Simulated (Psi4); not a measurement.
# HF/def2-TZVPD (core potential, sweep point 4) run of IBr (iodine monobromide)

What is the vertical ionisation energy of IBr (iodine monobromide) at HF/def2-TZVPD (core potential, sweep point 4)? 

The results are computed with Psi4 1.11.

## Step 1: The system as given

The species is IBr (2 atoms), meant as a singlet with charge 0. As SMILES, `BrI`. The coordinates come from a GFN2-xTB relaxation.

Bond lengths: Br1–I2 2.458 Å.

## Step 2: A single-point energy at HF/def2-TZVPD (core potential, sweep point 4)

bri.py

```python
import psi4

psi4.set_memory(1600000000)
psi4.set_num_threads(1)
psi4.set_output_file('output.dat', False)

mol = psi4.geometry("""
0 1
Br     0.000000     0.000000     0.000000
I      0.000000     0.000000     2.457970
symmetry c1
""")

psi4.set_options(dict(basis='def2-TZVPD', puream=True, scf_type='pk'))

e, wfn = psi4.energy("hf", return_wfn=True)
print(f'total energy {e:.8f} hartree = {e * 27.211386:.5f} eV')
```

Launch:

```bash
$ python bri.py
```

output.dat:

```text
[...]
    !!!  WARNING: ECP capability is in beta. Please check occupations closely.  !!!
[...]
  Running in c1 symmetry.
[...]
  Nuclear repulsion =  188.379052362823785
[...]
  Multiplicity = 1
[...]
  Nalpha       = 30
  Nbeta        = 30
[...]
    Number of basis functions: 116
[...]
   @RHF iter   1: -2868.73714297508195   -4.04673e+00   1.13001e-02 DIIS/ADIIS
[...]
   @RHF iter   9: -2869.08322606648107   -3.48246e-08   3.52741e-07 DIIS
[...]
    Orbital Energies [Eh]
    ---------------------
    Doubly Occupied:
       1A   -490.053657     2A    -65.194969     3A    -58.550553
       4A    -58.548565     5A    -58.548565     6A     -9.867097
       7A     -7.779607     8A     -7.480107     9A     -7.471262
      10A     -7.471262    11A     -5.637061    12A     -5.622630
      13A     -5.622630    14A     -3.223042    15A     -3.218949
      16A     -3.218949    17A     -3.207832    18A     -3.207832
      19A     -2.333127    20A     -2.326821    21A     -2.326821
      22A     -2.310939    23A     -2.310939    24A     -1.049420
      25A     -0.877700    26A     -0.504061    27A     -0.476843
      28A     -0.476843    29A     -0.378087    30A     -0.378087
[...]
  @RHF Final Energy: -2869.08322606648107
   => Energetics <=
    Nuclear Repulsion Energy =            188.3790523628237850
    One-Electron Energy =               -4475.5761583144740143
    Two-Electron Energy =                1418.1138798851688989
    Total Energy =                      -2869.0832260664810747
[...]
 Multipole Moments:
 ------------------------------------------------------------------------------------
     Multipole            Electronic (a.u.)      Nuclear  (a.u.)        Total (a.u.)
 ------------------------------------------------------------------------------------
 L = 1.  Multiply by 2.5417464519 to convert [e a0] to [Debye]
 Dipole X            :         -0.0000217            0.0000000           -0.0000217
 Dipole Y            :         -0.0000308            0.0000000           -0.0000308
 Dipole Z            :         56.0356894          -55.7121504            0.3235390
 Magnitude           :                                                    0.3235390
[...]
```

Standard output:

```text
total energy -2869.08322607 hartree = -78071.73113 eV
```

Wall time 11 s (1 thread of Intel Xeon Platinum 8259CL at 2.50GHz (Skylake/Cascade Lake), shared host); peak memory 0.58 GiB.

## Step 3: The doublet cation at the same level

run.py

```python
import psi4

psi4.set_memory('1600 MB')
psi4.set_num_threads(1)
psi4.core.set_output_file('run.log', False)

m = psi4.geometry("""
1 2
Br     0.000000     0.000000     0.000000
I      0.000000     0.000000     2.457970
units angstrom
symmetry c1
""")

psi4.set_options({
    'basis': 'def2-TZVPD',
    'reference': 'uhf',
    'puream': True,
    'scf_type': 'pk',
    'maxiter': 150,
})

E, wfn = psi4.energy('scf', return_wfn=True)
print(f'scf energy: {E:.10f} Eh')
```

Launch:

```bash
$ python run.py
```

run.log:

```text
[...]
    !!!  WARNING: ECP capability is in beta. Please check occupations closely.  !!!
[...]
  Running in c1 symmetry.
[...]
  Nuclear repulsion =  188.379052362823785
[...]
  Multiplicity = 2
[...]
  Nalpha       = 30
  Nbeta        = 29
[...]
    Number of basis functions: 116
[...]
   @UHF iter   1: -2868.49372676973098   -3.80331e+00   1.04560e-02 DIIS/ADIIS
[...]
   @UHF iter  14: -2868.73716759468289   -5.27272e-07   9.51686e-07 DIIS
[...]
   @S^2 Observed:                7.685872124E-01
[...]
    Orbital Energies [Eh]
    ---------------------
    Alpha Occupied:
       1A   -490.298723     2A    -65.438844     3A    -58.794088
       4A    -58.793183     5A    -58.791885     6A    -10.110377
       7A     -8.084540     8A     -7.722400     9A     -7.716106
      10A     -7.712154    11A     -5.942384    12A     -5.933446
      13A     -5.919717    14A     -3.467100    15A     -3.463545
      16A     -3.460786    17A     -3.449447    18A     -3.449297
      19A     -2.636704    20A     -2.635798    21A     -2.621145
      22A     -2.617771    23A     -2.614108    24A     -1.303968
      25A     -1.166914    26A     -0.759987    27A     -0.751478
      28A     -0.720620    29A     -0.658971    30A     -0.630962
    Alpha Virtual:
[...]
  @UHF Final Energy: -2868.73716759468289
   => Energetics <=
    Nuclear Repulsion Energy =            188.3790523628237850
    One-Electron Energy =               -4459.8509438515175134
    Two-Electron Energy =                1402.7347238940103580
    Total Energy =                      -2868.7371675946833420
  UHF NO Occupations:
  HONO-2 :   28  A 1.9968948
  HONO-1 :   29  A 1.9962794
[...]
 Multipole Moments:
 ------------------------------------------------------------------------------------
     Multipole            Electronic (a.u.)      Nuclear  (a.u.)        Total (a.u.)
 ------------------------------------------------------------------------------------
 L = 1.  Multiply by 2.5417464519 to convert [e a0] to [Debye]
 Dipole X            :         -0.0000118            0.0000000           -0.0000118
 Dipole Y            :         -0.0000005            0.0000000           -0.0000005
 Dipole Z            :         56.3958082          -55.7121504            0.6836578
 Magnitude           :                                                    0.6836578
[...]
```

Standard output:

```text
scf energy: -2868.7371675947 Eh
```

Wall time 13 s (1 thread of Intel Xeon Platinum 8259CL at 2.50GHz (Skylake/Cascade Lake), shared host); peak memory 0.58 GiB.

## Step 4: Outcome

At HF/def2-TZVPD (core potential, sweep point 4):

| quantity | value |
| --- | --- |
| singlet IBr: total energy | -2869.08323 Eh |
| singlet IBr: dipole moment | 0.82 D |
| singlet IBr: HOMO energy | -10.29 eV |
| singlet IBr: LUMO energy | -0.33 eV |
| singlet IBr: HOMO–LUMO gap | 9.96 eV |
| doublet cation: total energy | -2868.73717 Eh |
| doublet cation: HOMO energy (highest over α and β) | -16.88 eV |
| doublet cation: LUMO energy (lowest over α and β) | -8.47 eV |
| doublet cation: ⟨S²⟩ | 0.769 |
| vertical ionisation energy (to the doublet cation) | 9.417 eV |

Removing an electron at fixed nuclei costs 9.42 eV (909 kJ/mol). The negative HOMO energy of the first species, 10.29 eV, lies 0.87 eV above that difference.
